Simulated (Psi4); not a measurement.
# HfHCl3O (SMILES Cl[Hf](Cl)(Cl)O): BHLYP/def2-SVP (core potential)

What is the energy change on altering one bond length of HfHCl3O at BHLYP/def2-SVP (core potential)? 

The calculation is run with Psi4 1.11.

19 further runs of the same task are left out: 19 that didn't finish. Runs told in other sessions of the task aren't counted.

### 1 The structure to begin with

HfHCl3O: 6 atoms, total charge 0, spin state singlet. As SMILES, `Cl[Hf](Cl)(Cl)O`. The coordinates come from a PBE0-D4/def2-TZVP relaxation.

Bond lengths: Cl1–Hf2 2.337 Å, Hf2–Cl3 2.337 Å, Hf2–Cl4 2.337 Å, Hf2–O5 1.881 Å, O5–H6 0.953 Å. Angles: Cl1–Hf2–Cl3 109.7°, Cl1–Hf2–Cl4 109.7°, Cl1–Hf2–O5 109.2°, Cl3–Hf2–Cl4 109.7°, Cl3–Hf2–O5 109.2°, Cl4–Hf2–O5 109.2°, Hf2–O5–H6 179.9°.

### 2 A single-point energy at BHLYP/def2-SVP (core potential)

job.in reads:

```
memory 2200 MB

molecule {
  0 1
  Cl     0.876760    -0.101050    -2.336560
  Hf    -0.022850    -0.350510    -0.194310
  Cl    -2.262380    -0.999350    -0.349730
  Cl     1.185990    -1.965090     0.985740
  O      0.084060     1.291990     0.717110
  H      0.138420     2.124020     1.177740
  symmetry c1
  no_reorient
  no_com
}

set {
  basis                def2-SVP
  puream               true
  e_convergence        1e-09
  d_convergence        1e-08
  scf_type             pk
  dft_radial_points    99
  dft_spherical_points 590
}

e, wfn = energy('bhhlyp', return_wfn=True)
oeprop(wfn, 'MULLIKEN_CHARGES', 'WIBERG_LOWDIN_INDICES', 'MAYER_INDICES', title='BHHLYP')
```

The run is started by

```
$ psi4 -i job.in -o job.out -n 1
```

job.out:

```text
[...]
    !!!  WARNING: ECP capability is in beta. Please check occupations closely.  !!!
[...]
  Running in c1 symmetry.
[...]
  Nuclear repulsion =  361.304236897644159
[...]
  Multiplicity = 1
[...]
  Nalpha       = 36
  Nbeta        = 36
[...]
    Number of basis functions: 105
[...]
   @RKS iter   1: -1503.91638089404660   -5.82617e-01   6.69782e-03 DIIS/ADIIS
[...]
   @RKS iter  12: -1504.13103215851629    2.27374e-13   3.13714e-09 DIIS
[...]
    Orbital Energies [Eh]
    ---------------------
    Doubly Occupied:
       1A   -102.766966     2A   -102.766939     3A   -102.766938
       4A    -19.721609     5A     -9.882207     6A     -9.882197
       7A     -9.882196     8A     -7.536328     9A     -7.536316
      10A     -7.536315    11A     -7.534324    12A     -7.534323
      13A     -7.534304    14A     -7.534159    15A     -7.534155
      16A     -7.534155    17A     -2.719911    18A     -1.513262
      19A     -1.500377    20A     -1.500376    21A     -1.118070
      22A     -0.925537    23A     -0.914888    24A     -0.914887
      25A     -0.628417    26A     -0.466133    27A     -0.466133
      28A     -0.458347    29A     -0.436393    30A     -0.436390
      31A     -0.412741    32A     -0.412740    33A     -0.407990
      34A     -0.391556    35A     -0.391556    36A     -0.384740
[...]
  @RKS Final Energy: -1504.13103215851629
   => Energetics <=
    Nuclear Repulsion Energy =            361.3042368976441594
    One-Electron Energy =               -2810.4877592353873297
    Two-Electron Energy =                 996.3299391505950098
    DFT Exchange-Correlation Energy =     -51.2774489713684645
    Empirical Dispersion Energy =           0.0000000000000000
    VV10 Nonlocal Energy =                  0.0000000000000000
    Total Energy =                      -1504.1310321585162910
[...]
 Multipole Moments:
 ------------------------------------------------------------------------------------
     Multipole            Electronic (a.u.)      Nuclear  (a.u.)        Total (a.u.)
 ------------------------------------------------------------------------------------
 L = 1.  Multiply by 2.5417464519 to convert [e a0] to [Debye]
 Dipole X            :          5.4662651           -5.3989664            0.0672987
 Dipole Y            :         83.9142987          -82.8824619            1.0318368
 Dipole Z            :         46.5421977          -45.9703281            0.5718696
 Magnitude           :                                                    1.1816307
[...]
  Mulliken Charges: (a.u.)
   Center  Symbol    Alpha    Beta     Spin     Total
       1    CL     8.64281  8.64281  0.00000 -0.28562
       2    HF     5.45495  5.45495  0.00000  1.09010
       3    CL     8.64280  8.64280  0.00000 -0.28560
       4    CL     8.64280  8.64280  0.00000 -0.28559
       5     O     4.22636  4.22636  0.00000 -0.45273
       6     H     0.39028  0.39028  0.00000  0.21943
   Total alpha = 36.00000, Total beta = 36.00000, Total charge =  0.00000
  Mayer Bond Indices:
[...]
```

Wall time 9.9 s (1 thread of Intel Xeon 6975P-C (Granite Rapids), shared host); peak memory 0.79 GiB.

### 3 The distorted shape: energy and gradient at BHLYP/def2-SVP (core potential)

input.in reads:

```
memory 2200 mb

molecule geom {
  Cl
  Hf 1 2.6874
  Cl 2 2.336802 1 109.73162
  Cl 2 2.33681 3 109.72529 1 -120.63448
  O 2 1.881468 3 109.21241 4 -119.68612
  H 5 0.95258 3 140.23899 2 179.91475
  units angstrom
  symmetry c1
  no_reorient
  no_com
}

set {
  reference rks
  puream true
  e_convergence 1e-09
  d_convergence 1e-08
  scf_type pk
  dft_radial_points 99
  dft_spherical_points 590
}

e_tot, wfn = gradient('bhhlyp/def2-SVP', return_wfn=True)
oeprop(wfn, 'DIPOLE', 'MAYER_INDICES', 'QUADRUPOLE', title='BHHLYP')
```

The run is started by

```
$ psi4 input.in input.out -n 1
```

input.out, shortened:

```text
[...]
  Running in c1 symmetry.
[...]
  Nuclear repulsion =  347.778888413957645
[...]
  Multiplicity = 1
[...]
  Nalpha       = 36
  Nbeta        = 36
[...]
    Number of basis functions: 105
[...]
   @RKS iter   1: -1503.86684093650751   -6.12702e-01   6.98587e-03 ADIIS/DIIS
[...]
   @RKS iter  12: -1504.10940200057257   -9.32232e-12   4.44418e-09 DIIS
[...]
  @RKS Final Energy: -1504.10940200057257
   => Energetics <=
    Nuclear Repulsion Energy =            347.7788884139576453
    One-Electron Energy =               -2783.3364765982378231
    Two-Electron Energy =                 982.6885447343447595
    DFT Exchange-Correlation Energy =     -51.2403585506371613
    Empirical Dispersion Energy =           0.0000000000000000
    VV10 Nonlocal Energy =                  0.0000000000000000
    Total Energy =                      -1504.1094020005725724
[...]
  -Total Gradient:
     Atom            X                  Y                   Z
    ------   -----------------  -----------------  -----------------
       1        0.000186504101    -0.000105147823    -0.055937591453
       2        0.001747349796    -0.000996968652     0.058538716465
       3        0.000087446390     0.000192767807    -0.001163290209
       4       -0.000118326742    -0.000173680399    -0.001164766682
       5        0.000130226846    -0.000073366005    -0.000824880159
       6       -0.002049584381     0.001165818992     0.000581960636
[...]
 Multipole Moments:
 ------------------------------------------------------------------------------------
     Multipole            Electronic (a.u.)      Nuclear  (a.u.)        Total (a.u.)
 ------------------------------------------------------------------------------------
 L = 1.  Multiply by 2.5417464519 to convert [e a0] to [Debye]
 Dipole X            :        -16.3703592           15.4255060           -0.9448532
 Dipole Y            :          9.3309777           -8.7926162            0.5383615
 Dipole Z            :         13.0840754          -11.9253301            1.1587453
 Magnitude           :                                                    1.5891102
 L = 2.  Multiply by 1.3450342976 to convert [e a0^2] to [Debye ang]
 Quadrupole XX       :       -339.6491856          292.9678590          -46.6813266
 Quadrupole XY       :        -89.3824181           85.7566212           -3.6257969
[...]
```

Wall time 15 s (1 thread of Intel Xeon 6975P-C (Granite Rapids), shared host); peak memory 0.79 GiB.

### 4 Summary of results

At BHLYP/def2-SVP (core potential):

```
                                                           quantity           value
                                          first shape: total energy  -1504.13103 Eh
                                         first shape: dipole moment          3.00 D
                                           first shape: HOMO energy       -10.47 eV
                                           first shape: LUMO energy        -0.33 eV
                                         first shape: HOMO–LUMO gap        10.14 eV
                                      distorted shape: total energy  -1504.10940 Eh
                                     distorted shape: dipole moment          4.04 D
                                       distorted shape: HOMO energy        -9.65 eV
                                       distorted shape: LUMO energy        -1.00 eV
                                     distorted shape: HOMO–LUMO gap         8.65 eV
                          distorted shape: largest force on an atom      3.012 eV/Å
energy change with the Cl1–Hf2 bond stretched from 2.337 to 2.687 Å        0.589 eV
```

**Reading.** With the Cl1–Hf2 bond stretched from 2.337 to 2.687 Å the energy rises by 0.59 eV (13.6 kcal/mol). The first shape isn't relaxed at this level, so the change isn't measured from a minimum. Mulliken charges (first shape) run from -0.45 on O5 to +1.09 on Hf2.
